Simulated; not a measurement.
# H2OSSi: interaction energy of a dimer with the counterpoise correction

Wanted for H2OSSi: the interaction energy of a dimer with the counterpoise correction.

Program: an electronic-structure code through its Python package. Level of theory: MP2/def2-SVP. These are calculated values, not measurements.

## 1. The system

Bond lengths: O1–Si2 1.684 Å, Si2–S3 2.107 Å, O1–H4 0.937 Å, S3–H5 1.366 Å. Angles: O1–Si2–S3 103.0°, Si2–O1–H4 114.6°, Si2–S3–H5 98.2°.

The script holds or builds the structure itself.

## 2. The script

dimer.py

```python
# -*- coding: utf-8 -*-
"""Interaction energy of two H2OSSi molecules, with the counterpoise correction."""

import dft as az

FIRST = [
    ("O", (-1.2187, -0.7289, -0.424)),
    ("Si", (-0.7894, 0.8933, -0.2836)),
    ("S", (1.0483, 0.81, 0.7439)),
    ("H", (-0.8557, -1.2868, 0.2348)),
    ("H", (1.8154, 0.3123, -0.271)),
]
SECOND = [
    ("O", (5.5577, -1.8663, 2.4922)),
    ("Si", (4.1293, -1.5717, 1.6504)),
    ("S", (3.0039, -0.4249, 3.0135)),
    ("H", (5.4722, -1.8459, 3.4246)),
    ("H", (3.7242, 0.7331, 2.9335)),
]

def energy(atoms, ghosts=()):
    molecule = az.Crystal.molecule()
    for symbol, xyz in atoms:
        molecule = molecule.atom(symbol, xyz)
    calc = (
        molecule.calculation()
        .basis(gaussian="def2-SVP")
        .correlation("mp2")
    )
    deck = calc.input()
    if ghosts:
        deck = deck.set(az.key.basis.gaussian.ghost_atoms, [{"symbol": s, "position_ang": list(xyz)} for s, xyz in ghosts])
    return az.Session.from_dict(deck).plan().execute().report["free_energy_ev"]


def main():
    # ghost atoms carry the functions of the partner
    both = energy(FIRST + SECOND)
    alone = energy(FIRST) + energy(SECOND)
    ghosted = energy(FIRST, SECOND) + energy(SECOND, FIRST)
    print(f"dimer {both:.6f} eV")
    print(f"interaction, uncorrected   {96.485332 * (both - alone):8.3f} kJ/mol")
    print(f"interaction, counterpoise  {96.485332 * (both - ghosted):8.3f} kJ/mol")
    print(f"basis-set superposition    {96.485332 * (alone - ghosted):8.3f} kJ/mol")


if __name__ == "__main__":
    main()
```

## 3. What the engine is handed

The engine receives this input (first run):

```yaml
crystal:
  periodic: [false, false, false]
  atoms:
    - { symbol: O, position_ang: [-1.2187, -0.7289, -0.424] }
    - { symbol: Si, position_ang: [-0.7894, 0.8933, -0.2836] }
    - { symbol: S, position_ang: [1.0483, 0.81, 0.7439] }
    - { symbol: H, position_ang: [-0.8557, -1.2868, 0.2348] }
    - { symbol: H, position_ang: [1.8154, 0.3123, -0.271] }
    - { symbol: O, position_ang: [5.5577, -1.8663, 2.4922] }
    - { symbol: Si, position_ang: [4.1293, -1.5717, 1.6504] }
    - { symbol: S, position_ang: [3.0039, -0.4249, 3.0135] }
    - { symbol: H, position_ang: [5.4722, -1.8459, 3.4246] }
    - { symbol: H, position_ang: [3.7242, 0.7331, 2.9335] }
basis:
  gaussian:
    orbitals: def2-SVP
correlation:
  method: mp2
```

## 4. The run

On the command line:

```sh
$ python dimer.py
```

What it wrote:

```text
dimer -41504.370520 eV
interaction, uncorrected      9.748 kJ/mol
interaction, counterpoise    19.614 kJ/mol
basis-set superposition       9.866 kJ/mol
```

It took 8.4 s on 1 thread of Arm Neoverse V2, shared host; peak memory 0.35 GiB.

## 5. Inputs of later runs

The engine's inputs for some of the other runs:

Run 2, against run 1:

```diff
@@ -9,5 +8,0 @@
-    - { symbol: O, position_ang: [5.5577, -1.8663, 2.4922] }
-    - { symbol: Si, position_ang: [4.1293, -1.5717, 1.6504] }
-    - { symbol: S, position_ang: [3.0039, -0.4249, 3.0135] }
-    - { symbol: H, position_ang: [5.4722, -1.8459, 3.4246] }
-    - { symbol: H, position_ang: [3.7242, 0.7331, 2.9335] }
```

Run 3, against run 1:

```diff
@@ -4,5 +3,0 @@
-    - { symbol: O, position_ang: [-1.2187, -0.7289, -0.424] }
-    - { symbol: Si, position_ang: [-0.7894, 0.8933, -0.2836] }
-    - { symbol: S, position_ang: [1.0483, 0.81, 0.7439] }
-    - { symbol: H, position_ang: [-0.8557, -1.2868, 0.2348] }
-    - { symbol: H, position_ang: [1.8154, 0.3123, -0.271] }
```

Run 5, against run 1:

```diff
@@ -4,5 +3,0 @@
-    - { symbol: O, position_ang: [-1.2187, -0.7289, -0.424] }
-    - { symbol: Si, position_ang: [-0.7894, 0.8933, -0.2836] }
-    - { symbol: S, position_ang: [1.0483, 0.81, 0.7439] }
-    - { symbol: H, position_ang: [-0.8557, -1.2868, 0.2348] }
-    - { symbol: H, position_ang: [1.8154, 0.3123, -0.271] }
@@ -16,0 +12,6 @@
+    ghost_atoms:
+      - { symbol: O, position_ang: [-1.2187, -0.7289, -0.424] }
+      - { symbol: Si, position_ang: [-0.7894, 0.8933, -0.2836] }
+      - { symbol: S, position_ang: [1.0483, 0.81, 0.7439] }
+      - { symbol: H, position_ang: [-0.8557, -1.2868, 0.2348] }
+      - { symbol: H, position_ang: [1.8154, 0.3123, -0.271] }
```

Lines on the test bed's own set-up are left out of the output.

A comment line of the script is reworded here; the code is as run.

## 6. The engine's runs

From the records of these 5 runs:

| run | system | ghost atoms | energy (eV) | iterations in all | CPU time (s) |
| --- | --- | --- | --- | --- | --- |
| 1 | H4O2S2Si2 | not set | -41504.3705 | 26 | 4.5 |
| 2 | H2OSSi | not set | -20752.2358 | 15 | 0.35 |
| 3 | H2OSSi | not set | -20752.2358 | 15 | 0.38 |
| 4 | H2OSSi | a list of 5 | -20752.2874 | 18 | 1.5 |
| 5 | H2OSSi | a list of 5 | -20752.2864 | 18 | 1.3 |

Totals carry meaning only in balanced differences at one level of theory.

## 7. Outcome

```
                        quantity          value
 interaction energy, uncorrected   9.748 kJ/mol
interaction energy, counterpoise  19.614 kJ/mol
                   runs compared              5
```

**Reading.** The pair is unbound at this geometry and level. Uncorrected it is 9.748 kJ/mol, with the counterpoise correction 19.614 kJ/mol; the difference, 9.87 kJ/mol, is the superposition error. The pose is repulsive. The dimer is a generated trial pose of unrelaxed monomers, not a minimum, so the figure is no binding energy, and the basis set is small.
